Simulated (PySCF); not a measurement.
# C₅H₁₁B: a tour of settings

Aim: see how C₅H₁₁B (`C=CCB(C)C`) answers to the choice of functional, basis, grid and SCF options.

Computed with PySCF 2.14.0, with density-fitted response routines of our own, on a single molecule in the gas phase. Atoms are numbered from 0 throughout.

### 1 Starting geometry

17 atoms, charge 0, multiplicity 1; geometry from: GFN2-xTB.

Bonds of the start (Å): C0–C1 1.32, C1–C2 1.50, C2–B3 1.59, B3–C4 1.58, B3–C5 1.57, C0–H6 1.08, C0–H7 1.08, C1–H8 1.08, C2–H9 1.09, C2–H10 1.09, C4–H11 1.09, C4–H12 1.09, C4–H13 1.09, C5–H14 1.09, C5–H15 1.09, C5–H16 1.09.

### 2 Nuclear shieldings: PBE0/pcSseg-1

What the job is given:

```
{"job": {"kind": "nmr", "xc": "PBE0", "basis": "pcSseg-1"}, "charge": 0, "multiplicity": 1}
C      2.615512    -0.246766    -0.130659
C      1.493303    -0.809980     0.277727
C      0.492960    -0.156866     1.182827
B     -0.819760     0.169574     0.344021
C     -1.687596    -1.003578    -0.248620
C     -1.197011     1.673261     0.066326
H      3.299331    -0.749153    -0.794065
H      2.903121     0.741579     0.189256
H      1.230386    -1.802641    -0.063824
H      0.260170    -0.859885     1.987156
H      0.940994     0.730477     1.631586
H     -1.454814    -1.105809    -1.309813
H     -2.755594    -0.799346    -0.196213
H     -1.506249    -1.972535     0.210914
H     -0.358490     2.201501    -0.386288
H     -1.401079     2.194919     1.001389
H     -2.062184     1.807278    -0.578350
```

Level: GIAO PBE0/pcSseg-1 NMR shielding, non-relativistic, gas phase.

Run with:

```console
> OMP_NUM_THREADS=1 python probes_run.py task.json out
```

The driver reads the jobs from task.json and runs them one after another.

Standard output:

```text
coarse grid: 13336 points
cycle   1  E = -221.5720952034  dE =  4.020e-01  |g| = 5.211e-01  |ddm| = 3.439e+00
cycle   2  E = -221.5681306133  dE =  3.965e-03  |g| = 5.409e-01  |ddm| = 9.062e-01
cycle   3  E = -221.6457052502  dE = -7.757e-02  |g| = 1.890e-02  |ddm| = 4.795e-01
cycle   4  E = -221.6457474374  dE = -4.219e-05  |g| = 1.441e-02  |ddm| = 3.121e-02
cycle   5  E = -221.6457933868  dE = -4.595e-05  |g| = 5.481e-03  |ddm| = 1.499e-02
cycle   6  E = -221.6458010098  dE = -7.623e-06  |g| = 8.663e-04  |ddm| = 4.968e-03
final grid: 126344 points
cycle   7  E = -221.6786225160  dE = -3.667e-05  |g| = 8.245e-03  |ddm| = 2.530e-02
cycle   8  E = -221.6786205587  dE =  1.957e-06  |g| = 8.732e-03  |ddm| = 1.371e-02
cycle   9  E = -221.6786403210  dE = -1.976e-05  |g| = 2.783e-04  |ddm| = 7.213e-03
cycle  10  E = -221.6786403290  dE = -8.015e-09  |g| = 2.117e-04  |ddm| = 3.682e-04
cycle  11  E = -221.6786403402  dE = -1.118e-08  |g| = 4.311e-05  |ddm| = 1.831e-04
cycle  12  E = -221.6786403407  dE = -4.661e-10  |g| = 9.636e-06  |ddm| = 4.792e-05
converged SCF energy = -221.6786403407

GIAO shielding tensors (ppm)
atom      isotropic    diamagn.    paramagn.     s11        s22        s33       span
  0 C       66.776     254.178    -187.402    -44.695     88.916    156.108    200.802
  1 C       45.562     258.267    -212.705    -73.649     50.103    160.232    233.881
  2 C      143.163     251.293    -108.130    118.689    149.864    160.934     42.244
  3 B       14.487     188.225    -173.738    -47.632    -28.139    119.231    166.863
  4 C      171.904     253.217     -81.313    153.634    174.195    187.882     34.248
  5 C      172.407     252.888     -80.481    155.579    174.650    186.992     31.413
  6 H       26.604      29.768      -3.164     23.633     25.458     30.721      7.088
  7 H       26.429      31.979      -5.550     23.300     25.785     30.201      6.900
  8 H       25.536      33.164      -7.628     23.338     24.260     29.010      5.673
  9 H       29.364      31.166      -1.803     26.427     28.020     33.644      7.217
 10 H       29.309      33.485      -4.175     27.336     29.168     31.425      4.089
 11 H       30.945      31.519      -0.573     27.675     29.162     35.998      8.323
 12 H       30.609      30.232       0.377     26.592     29.503     35.732      9.140
 13 H       30.612      31.878      -1.267     26.717     29.949     35.168      8.451
 14 H       30.763      32.092      -1.329     26.983     29.756     35.551      8.569
 15 H       30.942      30.242       0.701     26.963     29.537     36.328      9.365
 16 H       30.786      31.160      -0.374     26.886     29.778     35.695      8.810
```

Wall time 22 s (1 thread of Intel Xeon Platinum 8488C, shared host); peak memory 0.73 GiB.

Shifts follow as δ = σ(reference) − σ, with reference shieldings (ppm) from runs at the same level and on the same kind of geometry: 1H TMS 31.72, 13C TMS 186.9, 11B BF3·OEt2 100.1. The references are single molecules in the gas phase. Atoms listed in one row are averaged.

```csv
atoms,environment,σ (ppm),δ (ppm),δ scaled to CDCl3
C1,alkene CH,45.6,141.4,136.1
C0,terminal =CH2 carbon,66.8,120.1,115.4
C2,allylic sp3 CH2 bonded to B,143.2,43.8,40.8
"C4, C5",methyl carbon bonded to B,172.2,14.8,12.5
H8,hydrogen on an alkene CH,25.54,6.18,5.93
H7,hydrogen on a terminal =CH2 carbon,26.43,5.29,5.09
H6,hydrogen on a terminal =CH2 carbon,26.60,5.11,4.93
"H9, H10",hydrogen on an allylic sp3 CH2 bonded to B,29.34,2.38,2.35
"H11, H12, H13, H14, H15, H16",hydrogen on a methyl carbon bonded to B,30.78,0.94,0.99
B3,boron bonded to 3 C,14.5,85.6,–
```

The scaled column applies a straight-line fit of computed shieldings to shifts measured in CDCl3 (root-mean-square error 0.16 ppm for H, 1.9 ppm for C).

The run also stored atomic charges by several schemes (e):

```
 atoms  Mulliken    IAO  Hirshfeld  ESP fit
    C0     -0.15  -0.34      -0.12    -0.58
    C1     -0.29  -0.11      -0.03     0.09
    C2     -0.34  -0.41      -0.14    -0.55
    B3      0.44   0.37       0.22     0.76
C4, C5     -0.50  -0.58      -0.20    -0.74
```

Mayer bond orders: C0–C1 1.98, C1–C2 1.03, C2–B3 0.95, B3–C4 1.07, B3–C5 1.06.

### 3 TDDFT and polarisability: PBE0/def2-SVPD

Settings changed since step 2:

```diff
@@ -1,2 +1,2 @@
-{"job": {"kind": "nmr", "xc": "PBE0", "basis": "pcSseg-1"}, "charge": 0, "multiplicity": 1}
+{"job": {"kind": "uv", "xc": "PBE0", "basis": "def2-SVPD", "nstates": 6, "ntriplets": 2}, "charge": 0, "multiplicity": 1}
 C      2.615512    -0.246766    -0.130659
```

Level: TDDFT PBE0/def2-SVPD, vertical, gas phase, core orbitals frozen in the response.

Standard output:

```text
coarse grid: 13336 points
cycle   1  E = -221.4562853398  dE =  3.490e-01  |g| = 5.022e-01  |ddm| = 5.965e+00
cycle   2  E = -221.4513226353  dE =  4.963e-03  |g| = 5.245e-01  |ddm| = 1.668e+00
cycle   3  E = -221.5264441840  dE = -7.512e-02  |g| = 2.176e-02  |ddm| = 7.902e-01
cycle   4  E = -221.5265037450  dE = -5.956e-05  |g| = 1.710e-02  |ddm| = 8.343e-02
cycle   5  E = -221.5265741785  dE = -7.043e-05  |g| = 5.792e-03  |ddm| = 3.454e-02
cycle   6  E = -221.5265829267  dE = -8.748e-06  |g| = 9.142e-04  |ddm| = 9.924e-03
final grid: 126344 points
cycle   7  E = -221.5588499855  dE = -3.866e-05  |g| = 8.026e-03  |ddm| = 1.364e-01
cycle   8  E = -221.5588478943  dE =  2.091e-06  |g| = 8.514e-03  |ddm| = 2.591e-02
cycle   9  E = -221.5588673935  dE = -1.950e-05  |g| = 2.786e-04  |ddm| = 1.254e-02
cycle  10  E = -221.5588674047  dE = -1.116e-08  |g| = 1.942e-04  |ddm| = 9.143e-04
cycle  11  E = -221.5588674139  dE = -9.265e-09  |g| = 5.477e-05  |ddm| = 3.483e-04
cycle  12  E = -221.5588674147  dE = -8.017e-10  |g| = 8.493e-06  |ddm| = 1.220e-04
converged SCF energy = -221.5588674147

Static polarisability (au): isotropic 75.967, principal 63.865 74.129 89.907

Singlet excitations
state   eV       nm        f      main configurations
  1   5.3202    233.0   0.04845   H->L 0.92
  2   6.3342    195.7   0.00017   H-1->L 0.96
  3   6.5765    188.5   0.00424   H->L+1 0.91
  4   6.9422    178.6   0.00304   H-2->L 0.86
  5   7.1910    172.4   0.26592   H->L+2 0.77
  6   7.3920    167.7   0.00132   H->L+3 0.93

Triplet excitations (Tamm-Dancoff, eV): 4.2023 5.2535
```

Run time: 32 s. Hardware: 1 thread of Intel Xeon Platinum 8488C, shared host; peak memory 0.85 GiB.

The orbitals next to the gap, with their largest atomic shares:

| orbital | eV | atoms |
| --- | --- | --- |
| HOMO−3 | -9.76 | C1 21 %, C2 15 %, C0 14 % |
| HOMO−2 | -9.02 | C2 21 %, C1 16 %, B3 14 % |
| HOMO−1 | -8.65 | C4 25 %, B3 23 %, C5 20 % |
| HOMO | -7.09 | C0 34 %, C1 28 %, C2 13 % |
| LUMO | -0.54 | B3 36 %, C4 10 %, C2 10 % |
| LUMO+1 | 0.45 | B3 39 %, C4 8 %, C5 6 % |
| LUMO+2 | 0.77 | C1 32 %, C0 24 %, B3 10 % |

With each of the 6 states as a Gaussian band of 0.4 eV half-width at 1/e, the curve within the window shown has maxima at 233 nm (ε 2,000), 172 nm (ε 11,000) L/(mol cm). Beyond the last state computed it falls off for lack of states. The curve at chosen wavelengths:

```tsv
nm	ε (L/mol/cm)
161	2277
165	5864
169	9676
173	10849
177	8717
181	5285
185	2562
189	1074
193	433
197	189
201	105
205	112
209	212
214	502
218	865
222	1286
226	1667
230	1909
234	1954
238	1807
242	1525
246	1185
250	855
254	577
258	367
262	221
```

Further results of this job:

```
           property  computed
  dipole moment (D)      0.47
polarisability (Å³)     11.26
 HOMO–LUMO gap (eV)      6.55
      −ε(HOMO) (eV)      7.09
```

### 4 NMR shieldings: BHandHLYP/pcseg-1

Settings changed since step 3:

```diff
@@ -1,2 +1,2 @@
-{"job": {"kind": "uv", "xc": "PBE0", "basis": "def2-SVPD", "nstates": 6, "ntriplets": 2}, "charge": 0, "multiplicity": 1}
+{"job": {"kind": "nmr", "xc": "BHandHLYP", "basis": "pcseg-1", "pop": true}, "charge": 0, "multiplicity": 1}
 C      2.615512    -0.246766    -0.130659
```

With the program's defaults for keys left out, this is: GIAO BHandHLYP/pcseg-1 NMR shielding, non-relativistic, gas phase.

Standard output:

```text
coarse grid: 13336 points
cycle   1  E = -221.7323421578  dE =  5.905e-01  |g| = 3.799e-01  |ddm| = 3.702e+00
cycle   2  E = -221.7590763187  dE = -2.673e-02  |g| = 2.493e-01  |ddm| = 5.817e-01
cycle   3  E = -221.7753442199  dE = -1.627e-02  |g| = 3.088e-02  |ddm| = 2.470e-01
cycle   4  E = -221.7756528955  dE = -3.087e-04  |g| = 5.922e-03  |ddm| = 4.277e-02
cycle   5  E = -221.7756611519  dE = -8.256e-06  |g| = 2.398e-03  |ddm| = 8.472e-03
final grid: 126344 points
cycle   6  E = -221.8060282042  dE = -1.839e-05  |g| = 4.038e-03  |ddm| = 1.495e-02
cycle   7  E = -221.8060285672  dE = -3.630e-07  |g| = 3.865e-03  |ddm| = 6.304e-03
cycle   8  E = -221.8060322788  dE = -3.712e-06  |g| = 4.713e-04  |ddm| = 3.381e-03
cycle   9  E = -221.8060323343  dE = -5.551e-08  |g| = 8.497e-05  |ddm| = 4.866e-04
cycle  10  E = -221.8060323364  dE = -2.179e-09  |g| = 1.193e-05  |ddm| = 1.092e-04
cycle  11  E = -221.8060323365  dE = -4.849e-11  |g| = 3.952e-06  |ddm| = 1.850e-05
converged SCF energy = -221.8060323365

GIAO shielding tensors (ppm)
atom      isotropic    diamagn.    paramagn.     s11        s22        s33       span
  0 C       78.389     254.450    -176.061    -33.592    101.475    167.284    200.877
  1 C       55.615     258.177    -202.562    -66.102     61.695    171.253    237.355
  2 C      155.915     250.163     -94.248    135.616    159.957    172.173     36.557
  3 B       26.956     188.245    -161.289    -30.321    -13.546    124.735    155.056
  4 C      182.514     251.488     -68.975    166.460    183.652    197.429     30.968
  5 C      183.087     251.357     -68.270    168.388    184.114    196.760     28.372
  6 H       27.011      29.913      -2.902     23.975     25.702     31.355      7.380
  7 H       26.775      32.312      -5.537     23.670     25.902     30.752      7.082
  8 H       25.975      33.413      -7.438     23.684     24.714     29.526      5.842
  9 H       29.889      31.346      -1.457     26.908     28.495     34.263      7.355
 10 H       29.770      33.662      -3.892     27.702     29.519     32.090      4.388
 11 H       31.297      31.530      -0.233     28.038     29.518     36.335      8.297
 12 H       30.956      30.294       0.662     26.874     29.787     36.206      9.332
 13 H       30.989      31.913      -0.924     26.971     30.316     35.680      8.710
 14 H       31.114      32.145      -1.031     27.306     30.114     35.921      8.615
 15 H       31.295      30.311       0.983     27.295     29.882     36.707      9.411
 16 H       31.138      31.225      -0.087     27.129     30.071     36.213      9.084
```

Wall time 15 s (1 thread of Intel Xeon Platinum 8488C, shared host); peak memory 0.69 GiB.

Key values: δ C1 141.3, C0 118.5, C2 41.0, C4 14.1, H8 6.08, H7 5.28 ppm (means over like atoms).

### 5 Shielding tensors: B97-2/6-311+G(2d,p)

What the job is given:

```
{"job": {"kind": "nmr", "xc": "B97-2", "basis": "6-311+G(2d,p)", "pop": true, "scf": {"max_cycle": 60}}, "charge": 0, "multiplicity": 1}
C      3.400166    -0.320796    -0.169857
C      1.941294    -1.052974     0.361045
C      0.640848    -0.203926     1.537675
B     -1.065688     0.220446     0.447227
C     -2.193875    -1.304651    -0.323206
C     -1.556114     2.175239     0.086224
H      4.289130    -0.973899    -1.032284
H      3.774057     0.964053     0.246033
H      1.599502    -2.343433    -0.082971
H      0.338221    -1.117850     2.583303
H      1.223292     0.949620     2.121062
H     -1.891258    -1.437552    -1.702757
H     -3.582272    -1.039150    -0.255077
H     -1.958124    -2.564296     0.274188
H     -0.466037     2.861951    -0.502174
H     -1.821403     2.853395     1.301806
H     -2.680839     2.349461    -0.751855
```

Level: GIAO B97-2/6-311+G(2d,p) NMR shielding, non-relativistic, gas phase.

Standard output:

```text
final grid: 126344 points
cycle   1  E = -221.2347184367  dE = -1.605e+00  |g| = 2.108e-01  |ddm| = 2.554e+00
cycle   2  E = -221.2200472269  dE =  1.467e-02  |g| = 3.057e-01  |ddm| = 5.019e-01
cycle   3  E = -221.2441328579  dE = -2.409e-02  |g| = 1.503e-01  |ddm| = 3.017e-01
cycle   4  E = -221.2486990605  dE = -4.566e-03  |g| = 8.671e-02  |ddm| = 1.347e-01
cycle   5  E = -221.2509595078  dE = -2.260e-03  |g| = 9.914e-03  |ddm| = 5.747e-02
cycle   6  E = -221.2509789287  dE = -1.942e-05  |g| = 6.269e-03  |ddm| = 1.351e-02
cycle   7  E = -221.2509910828  dE = -1.215e-05  |g| = 1.373e-03  |ddm| = 5.427e-03
cycle   8  E = -221.2509916087  dE = -5.259e-07  |g| = 4.934e-04  |ddm| = 1.540e-03
cycle   9  E = -221.2509916930  dE = -8.430e-08  |g| = 8.475e-05  |ddm| = 6.261e-04
cycle  10  E = -221.2509916945  dE = -1.485e-09  |g| = 5.655e-05  |ddm| = 1.201e-04
cycle  11  E = -221.2509916955  dE = -1.010e-09  |g| = 1.281e-05  |ddm| = 5.135e-05
cycle  12  E = -221.2509916956  dE = -5.940e-11  |g| = 2.953e-06  |ddm| = 1.868e-05
converged SCF energy = -221.2509916956

GIAO shielding tensors (ppm)
atom      isotropic    diamagn.    paramagn.     s11        s22        s33       span
  0 C      -52.838     256.795    -309.633   -223.507     -5.586     70.578    294.085
  1 C      -88.428     256.514    -344.943   -245.788    -66.897     47.400    293.188
  2 C       37.894     248.866    -210.972      0.058     41.801     71.823     71.765
  3 B       -3.033     193.645    -196.678    -40.579    -19.028     50.507     91.086
  4 C       83.561     251.263    -167.702     67.130     76.433    107.121     39.991
  5 C       84.429     250.654    -166.225     68.426     77.151    107.712     39.285
  6 H       19.756      21.629      -1.874     15.740     20.308     23.219      7.479
  7 H       19.859      24.671      -4.813     15.426     20.622     23.527      8.101
  8 H       19.169      24.635      -5.467     15.066     19.813     22.627      7.561
  9 H       22.285      23.768      -1.483     21.426     22.136     23.293      1.867
 10 H       21.909      25.466      -3.557     20.886     22.176     22.666      1.780
 11 H       23.673      25.808      -2.135     22.430     23.482     25.108      2.678
 12 H       23.489      22.756       0.733     21.959     23.422     25.087      3.128
 13 H       23.380      24.679      -1.299     21.946     23.383     24.811      2.865
 14 H       23.530      26.082      -2.552     22.154     23.410     25.025      2.871
 15 H       23.719      23.313       0.406     22.183     23.590     25.383      3.201
 16 H       23.393      23.538      -0.144     21.966     23.304     24.911      2.945
```

Wall time 48 s (1 thread of Intel Xeon Platinum 8488C, shared host); peak memory 0.85 GiB.

A normal end doesn't make this result sound: all coordinates were scaled by 1.3. Its HOMO lies at -6.23 eV, against -7.08 eV in step 2 (PBE0/pcSseg-1), a different level, so the two don't compare directly.

(Part 1 of 2 ends here.)
